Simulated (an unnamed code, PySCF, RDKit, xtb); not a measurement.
# C2F2Li: a search for the lowest isomer, part 2 of 2

Given the formula C2F2Li (odd number of electrons) and nothing else, which arrangement of the atoms is the most stable in the gas at 298.15 K, and what are its properties?

xtb, the unnamed code and PySCF; isolated molecules. Earlier steps stand in the parts before.

## Step 12: Free energies and the winner

Energies in kcal/mol from c558a; G adds the thermal terms to the CCSD(T)/def2-SVP + MP2/def2-TZVPP - MP2/def2-SVP energy. The columns left of the relaxed level are at the tight-binding geometries.

| label | SMILES | spin | GFN2-xTB | HF/STO-3G | r2SCAN-D4/def2-SVP | BLYP-D3(BJ)/def2-SVP | HF/def2-SVP | MP2/def2-SVP | CCSD(T)/def2-SVP + MP2/def2-TZVPP - MP2/def2-SVP | G | share at equilibrium | T1 |
| --- | --- | --- | --- | --- | --- | --- | --- | --- | --- | --- | --- | --- |
| c558a | [F][C]1[Li][F][C]1 ‡ | doublet | 0.0 | 0.0 | 0.0 | 0.0 | 0.0 | 0.0 | 0.0 | 0.0 | 100.0 % | 0.043 |
| c545 | [F][Li][C][C][F] ‡ | doublet | -8.4 | 33.5 | 10.3 | 3.1 | 11.0 | 6.6 | 8.3 | 6.7 | < 0.1 % | 0.040 |
| c853a | [F][C]1[Li][C]1[F] ‡ | doublet | 16.0 | 22.9 | 12.0 | 10.3 | 15.6 | 0.9 | 10.5 | 10.5 | < 0.1 % | 0.018 |

‡ marks the bonded skeleton alone, with all bonds drawn single: no Lewis structure was assigned that passes a check against the bond lengths.

Lowest found: c558a, `[F][C]1[Li][F][C]1` ‡, a doublet of point group Cs. Bond lengths: C1–C2 1.341 Å, C1–F3 1.342 Å, C1–Li5 1.976 Å, F4–Li5 1.808 Å. Angles: C2–C1–F3 125.4°, C2–C1–Li5 82.6°, F3–C1–Li5 152.0°, C1–Li5–F4 77.2°.

```xyz
5

C    -1.5007    2.0382   -0.0810
C    -2.1394    0.8989   -0.3829
F    -1.3199    2.5236    1.1564
F    -2.1995    0.5929   -1.8171
Li   -1.2830    2.1353   -2.0428
```

‡ marks the bonded skeleton alone, with all bonds drawn single: no Lewis structure was assigned that passes a check against the bond lengths.

## Step 13: Density, orbitals and dipole (PBE0/def2-TZVPD)

input.yaml reads:

```yaml
crystal:
  periodic: [false, false, false]
  atoms:
    - {symbol: C, position_ang: [-1.500739, 2.038208, -0.081045]}
    - {symbol: C, position_ang: [-2.139438, 0.898868, -0.382881]}
    - {symbol: F, position_ang: [-1.319906, 2.523626, 1.156409]}
    - {symbol: F, position_ang: [-2.199534, 0.592909, -1.817124]}
    - {symbol: Li, position_ang: [-1.282971, 2.135312, -2.042813]}
basis:
  gaussian:
    orbitals: def2-TZVPD
total_charge: 0
magnetization:
  spin_polarized: true
  initial_magnetization: 1
hamiltonian:
  xc: pbe0
output: {forces: true, orbitals: {seedname: orbitals}}
```

Started as:

```bash
$ dft run input.yaml --threads 1 --pin off --max-ram 2610MiB --events-out events.jsonl --progress --plain --runs-dir runs
```

Log, cut to the lines that bear on the results:

```text
Warning: RAYON_NUM_THREADS=1 ignored (pool sized by the plan → 1); use --threads N
Functional definition: PBE0
  name "PBE0"
[...]
907 factors; their error is unknown
[...]
mean field -7703.83200460 eV, -283.1106043243 hartree, gradient 3.9e-6 eV, S^2 0.759511; 0 other end points of the search recorded, 0 dependent functions left out
[...]
reference -7703.83205462 eV, -283.1106061625 hartree; 17, 16 occupied and 154, 155 virtual orbitals, 907 factors
Total energy: -7703.83205462 eV, -283.1106061625 hartree
Atom 0 at    -1.500739     2.038208    -0.081045 Å, force    -0.415666    -0.711675     0.014110 eV/Å
Atom 1 at    -2.139438     0.898868    -0.382881 Å, force     0.530307     0.869959    -0.286711 eV/Å
Atom 2 at    -1.319906     2.523626     1.156409 Å, force    -0.178134    -0.390940    -0.601890 eV/Å
Atom 3 at    -2.199534     0.592909    -1.817124 Å, force     0.037605     0.182023     0.830588 eV/Å
Atom 4 at    -1.282971     2.135312    -2.042813 Å, force     0.025887     0.050633     0.043903 eV/Å
Dipole moment:     0.325649     0.407587    -1.074519 e Å
```

It took 22 s on 1 thread of Intel Xeon at 2.50GHz (Skylake/Cascade Lake), shared host.

## Step 14: Frequencies after a tight-binding relaxation (GFN2-xTB)

start.xyz reads:

```xyz
5
c558a
C     -1.500739     2.038208    -0.081045
C     -2.139438     0.898868    -0.382881
F     -1.319906     2.523626     1.156409
F     -2.199534     0.592909    -1.817124
Li    -1.282971     2.135312    -2.042813
```

Started as:

```bash
$ xtb start.xyz --gfn 2 --ohess tight --uhf 1
```

Log, cut to the lines that bear on the results:

```text
* xtb version 6.7.1
[...]
          :  # basis functions                  20          :
[...]
          :  # electrons                        23          :
[...]
          :  Hamiltonian                  GFN2-xTB          :
[...]
          :  net charge                          0          :
          :  unpaired electrons                  1          :
[...]
   *** convergence criteria satisfied after 11 iterations ***
[...]
   *** GEOMETRY OPTIMIZATION CONVERGED AFTER 8 ITERATIONS ***
[...]
   *** convergence criteria satisfied after 3 iterations ***
[...]
         ::                     SUMMARY                     ::
         :::::::::::::::::::::::::::::::::::::::::::::::::::::
         :: total energy             -13.897452508434 Eh    ::
         :: gradient norm              0.000192683746 Eh/a0 ::
         :: HOMO-LUMO gap              2.431397015841 eV    ::
         ::.................................................::
         :: SCC energy               -13.984180876469 Eh    ::
         :: -> isotropic ES            0.039405895146 Eh    ::
         :: -> anisotropic ES          0.002558591641 Eh    ::
         :: -> anisotropic XC         -0.005352144290 Eh    ::
         :: -> dispersion             -0.001734091878 Eh    ::
         :: repulsion energy           0.086728368035 Eh    ::
         :: add. restraining           0.000000000000 Eh    ::
         :: total charge               0.000000000000 e     ::
         :::::::::::::::::::::::::::::::::::::::::::::::::::::
[...]
        12        1.0000           -0.3085509              -8.3961 (HOMO)
        13                         -0.2191987              -5.9647 (LUMO)
[...]
     #   Z          covCN         q      C6AA      α(0)
     1   6 C        2.531    -0.026    28.748     8.762
     2   6 C        2.471    -0.036    29.175     8.818
     3   9 F        0.787    -0.196    11.195     3.952
     4   9 F        1.387    -0.245    11.699     4.042
     5   3 Li       2.071     0.503    34.113    17.665
[...]
          | TOTAL ENERGY              -13.897452508434 Eh   |
          | TOTAL ENTHALPY            -13.878111812595 Eh   |
          | TOTAL FREE ENERGY         -13.911931032101 Eh   |
          | GRADIENT NORM               0.000192685943 Eh/α |
[...]
```

## Step 15: Electronic excitations (TD-B3LYP/def2-SVPD)

input.xyz reads:

```xyz
5

C     -1.500739     2.038208    -0.081045
C     -2.139438     0.898868    -0.382881
F     -1.319906     2.523626     1.156409
F     -2.199534     0.592909    -1.817124
Li    -1.282971     2.135312    -2.042813
```

run.py reads:

```python
from pyscf import gto, dft, tdscf

system = gto.M(
    atom='input.xyz',
    basis='def2-svpd',
    verbose=3,
    spin=1,
    max_memory=1860,
    charge=0,
)

mf = dft.UKS(system, xc='b3lyp')
mf = mf.density_fit(auxbasis='def2-universal-jkfit')
mf.grids.level = 2
mf.max_cycle = 100
mf.kernel()
if not mf.converged:
    mf = mf.newton().run(mf.mo_coeff, mf.mo_occ)

energy = mf.e_tot
print('E(%s) = %.9f' % ('B3LYP', energy))

td = mf.TDA()
td.nstates = 5
td.kernel()
td.analyze()
roots = td.e * 27.211386
osc = td.oscillator_strength()
print('state   eV      nm      f')
for i, (w, f) in enumerate(zip(roots, osc), 1):
    print('%3d %9.4f %8.1f %9.5f' % (i, w, 1239.842 / w, f))
```

Started as:

```bash
$ OMP_NUM_THREADS=1 python run.py
```

Log:

```text
WARN: HOMO -0.217714900123288 >= LUMO -0.217714900123288

converged SCF energy = -283.105445987231  <S^2> = 0.75702875  2S+1 = 2.0070164
E(B3LYP) = -283.105445987
Excitation energies (eV)
[1.67809056 3.06819629 3.85691637 4.40861834 4.51773474]

** Excitation energies and oscillator strengths **
state   eV      nm      f
  1    1.6781    738.8   0.00532
  2    3.0682    404.1   0.04494
  3    3.8569    321.5   0.04502
  4    4.4086    281.2   0.00146
  5    4.5177    274.4   0.01230
```

The roots found:

| excited state | energy (eV) | strength |
| --- | --- | --- |
| 1 | 1.678 | 0.0053 |
| 2 | 3.068 | 0.0449 |
| 3 | 3.857 | 0.0450 |
| 4 | 4.409 | 0.0015 |
| 5 | 4.518 | 0.0123 |

## Step 16: The cation at the same geometry (PBE0/def2-TZVPD)

input.yaml reads:

```yaml
basis:
  gaussian:
    orbitals: def2-TZVPD
crystal:
  periodic: [false, false, false]
  atoms:
    - {symbol: C, position_ang: [-1.500739, 2.038208, -0.081045]}
    - {symbol: C, position_ang: [-2.139438, 0.898868, -0.382881]}
    - {symbol: F, position_ang: [-1.319906, 2.523626, 1.156409]}
    - {symbol: F, position_ang: [-2.199534, 0.592909, -1.817124]}
    - {symbol: Li, position_ang: [-1.282971, 2.135312, -2.042813]}
total_charge: 1
magnetization:
  spin_polarized: false
hamiltonian:
  xc: pbe0
```

Started as:

```bash
$ dft run input.yaml --threads 1 --pin off --max-ram 2610MiB --events-out events.jsonl --progress --plain --runs-dir runs
```

Log:

```text
Warning: RAYON_NUM_THREADS=1 ignored (pool sized by the plan → 1); use --threads N
[... 2 set-up lines as earlier in the session ...]
  parameter a = 0.25
  parameter kappa = 0.804
  parameter beta = 0.06672455060314922
  exchange = (1 - a)*pbe_x(kappa = kappa, mu = beta*pi^2/3) + a*exact_x
  correlation = pbe_c(beta = beta)
907 factors; their error is unknown
mean field evaluation 1: about -7688.5150 eV, gradient 6.7e1 eV
mean field evaluation 2: about -7672.3191 eV, gradient 1.2e2 eV
mean field evaluation 4: about -7694.3971 eV, gradient 1.7e1 eV
mean field evaluation 8: about -7695.0929 eV, gradient 6.7e-2 eV
mean field evaluation 16: about -7695.1135 eV, gradient 5.2e-5 eV
mean field -7695.11354978 eV, -282.7902070190 hartree, gradient 5.2e-5 eV, S^2 0.000000; 0 other end points of the search recorded, 0 dependent functions left out
reference -7695.11358470 eV, -282.7902083025 hartree; 16, 16 occupied and 155, 155 virtual orbitals, 907 factors
Total energy: -7695.11358470 eV, -282.7902083025 hartree
```

Run time: 11 s. Hardware: 1 thread of Intel Xeon at 2.50GHz (Skylake/Cascade Lake), shared host.

Difference from the parent: 8.72 eV. Only this spin of the product was run; a higher spin can lie lower.

## Step 17: The anion at the same geometry (PBE0/def2-TZVPD)

input.yaml: that of step 16 with these lines changed.

```diff
@@ -11,6 +11,6 @@
     - {symbol: Li, position_ang: [-1.282971, 2.135312, -2.042813]}
-total_charge: 1
-magnetization:
-  spin_polarized: false
+total_charge: -1
 hamiltonian:
-  xc: pbe0
+  xc: {name: PBE0}
+scf:
+  lower_state_search: off
```

Started as:

```bash
$ dft run input.yaml --threads 1 --pin off --max-ram 2610MiB --events-out events.jsonl --progress --plain --runs-dir runs
```

Log, cut to the lines that bear on the results:

```text
Warning: RAYON_NUM_THREADS=1 ignored (pool sized by the plan → 1); use --threads N
[... 2 set-up lines as earlier in the session ...]
[...]
907 factors; their error is unknown
[...]
mean field -7704.74933608 eV, -283.1443156341 hartree, gradient 4.0e-6 eV, S^2 0.000000; 0 other end points of the search recorded, 0 dependent functions left out
reference -7704.74936712 eV, -283.1443167751 hartree; 17, 17 occupied and 154, 154 virtual orbitals, 907 factors
Total energy: -7704.74936712 eV, -283.1443167751 hartree
Checks for a lower state left out: stability, starts, cluster_reference, orbital_swaps, neighbouring_geometries, increment
```

It took 6.9 s on 1 thread of Intel Xeon at 2.50GHz (Skylake/Cascade Lake), shared host.

Parent less the species with the added electron: 0.92 eV.

## Step 18: The quartet at the same geometry (PBE0/def2-TZVPD)

input.yaml: that of step 17 with these lines changed.

```diff
@@ -1,4 +1 @@
-basis:
-  gaussian:
-    orbitals: def2-TZVPD
 crystal:
@@ -11,6 +8,9 @@
     - {symbol: Li, position_ang: [-1.282971, 2.135312, -2.042813]}
-total_charge: -1
+basis:
+  gaussian:
+    orbitals: def2-TZVPD
+magnetization:
+  spin_polarized: true
+  initial_magnetization: 3
 hamiltonian:
-  xc: {name: PBE0}
-scf:
-  lower_state_search: off
+  xc: pbe0
```

Started as:

```bash
$ dft run input.yaml --threads 1 --pin off --max-ram 2610MiB --events-out events.jsonl --progress --plain --runs-dir runs
```

Log, cut to the lines that bear on the results:

```text
Warning: RAYON_NUM_THREADS=1 ignored (pool sized by the plan → 1); use --threads N
[... 7 set-up lines as earlier in the session ...]
907 factors; their error is unknown
mean field evaluation 1: about -7695.3712 eV, gradient 2.7e1 eV
mean field evaluation 2: about -7691.3483 eV, gradient 4.2e1 eV
mean field evaluation 4: about -7698.8337 eV, gradient 5.2e0 eV
mean field evaluation 8: about -7699.0806 eV, gradient 1.4e0 eV
mean field evaluation 16: about -7699.1253 eV, gradient 3.5e-2 eV
mean field evaluation 32: about -7699.7604 eV, gradient 3.2e-5 eV
mean field -7699.76040922 eV, -282.9609759537 hartree, gradient 5.2e-6 eV, S^2 3.770756; 7 other end points of the search recorded, 0 dependent functions left out
reference -7699.76046722 eV, -282.9609780854 hartree; 18, 15 occupied and 153, 156 virtual orbitals, 907 factors
Total energy: -7699.76046722 eV, -282.9609780854 hartree
```

It took 66 s on 1 thread of Intel Xeon at 2.50GHz (Skylake/Cascade Lake), shared host; peak memory 0.5 GiB.

It lies 4.07 eV above the doublet.

## Step 19: Stability of the SCF solution (PBE0/def2-SVP)

input.py reads:

```python
# C2F2Li
from pyscf import gto, dft

mol = gto.M(
    atom='''
C       -1.500739       2.038208      -0.081045
C       -2.139438       0.898868      -0.382881
F       -1.319906       2.523626       1.156409
F       -2.199534       0.592909      -1.817124
Li      -1.282971       2.135312      -2.042813
''',
    max_memory=1860,
    spin=1,
    basis='def2-svp',
    verbose=3,
)

myscf = dft.UKS(mol, xc='pbe0')
myscf = myscf.density_fit(auxbasis='def2-universal-jkfit')
myscf.grids.level = 3
myscf.max_cycle = 100
myscf.kernel()
if not myscf.converged:
    myscf = myscf.newton().run(myscf.mo_coeff, myscf.mo_occ)

e_final = myscf.e_tot
print('E = %.10f Eh' % e_final)
mo_i, mo_e, stable_i, stable_e = myscf.stability(internal=True, external=True, return_status=True)
print('stable: internal', stable_i, 'external', stable_e)
```

Started as:

```bash
$ OMP_NUM_THREADS=1 python input.py
```

Log:

```text
WARN: HOMO -0.211815777539755 >= LUMO -0.211815777539755

converged SCF energy = -282.772843576864  <S^2> = 0.75875834  2S+1 = 2.0087393
E = -282.7728435769 Eh
<class 'pyscf.df.df_jk.DFUKS'> wavefunction is stable in the internal stability analysis
<class 'pyscf.df.df_jk.DFUKS'> wavefunction is stable in the real -> complex stability analysis
<class 'pyscf.df.df_jk.DFUKS'> wavefunction has an UHF/UKS -> GHF/GKS instability
stable: internal True external False
```

The stability test raises a flag; for an open shell a flag towards a general spinor solution can be the free rotation of the spin.

## Step 20: Summary of results

This closing draws on all 2 parts.

| quantity | value |
| --- | --- |
| lowest structure found | [F][C]1[Li][F][C]1 ‡, doublet, Cs |
| next finalist | [F][Li][C][C][F] ‡, doublet, 6.7 kcal/mol higher in G |
| share at equilibrium, among the finalists | 100.0 % |
| funnel | 12 starts, 5 minima at GFN2-xTB, 4 screening runs, 3 relaxed, 3 ranked |
| harmonic wavenumbers, lowest and highest (BLYP-D3(BJ)/def2-SVP) | 105 and 1538 cm⁻¹ |
| rotational constants, same geometry | 0.7699, 0.1213, 0.1048 cm⁻¹ |
| dipole moment (PBE0/def2-TZVPD) | 5.74 D |
| HOMO energy (highest over α and β) (PBE0/def2-TZVPD) | -6.19 eV |
| LUMO energy (lowest over α and β) (PBE0/def2-TZVPD) | -2.52 eV |
| lowest excitation (TD-B3LYP/def2-SVPD) | 1.68 eV (f = 0.005) |
| strongest of the states computed, same level | 3.86 eV (f = 0.045) |
| vertical ionisation energy (to the singlet cation) | 8.72 eV |
| vertical electron affinity | 0.92 eV |
| vertical quartet less doublet | +4.07 eV |

**Reading.** `[F][C]1[Li][F][C]1` ‡ comes out lowest. Among the finalists first place is clear (6.7 kcal/mol); structures outside the list aren't covered. HF/STO-3G, r2SCAN-D4/def2-SVP, BLYP-D3(BJ)/def2-SVP, HF/def2-SVP and MP2/def2-SVP already put its bonding pattern lowest among the structures in one piece; GFN2-xTB favours the doublet [F][Li][C][C][F] ‡. The stability test raises a flag; for an open shell a flag towards a general spinor solution can be the free rotation of the spin. Lowest found is not proven lowest: the search is finite, and each finalist counts with one conformer.

‡ marks the bonded skeleton alone, with all bonds drawn single: no Lewis structure was assigned that passes a check against the bond lengths.
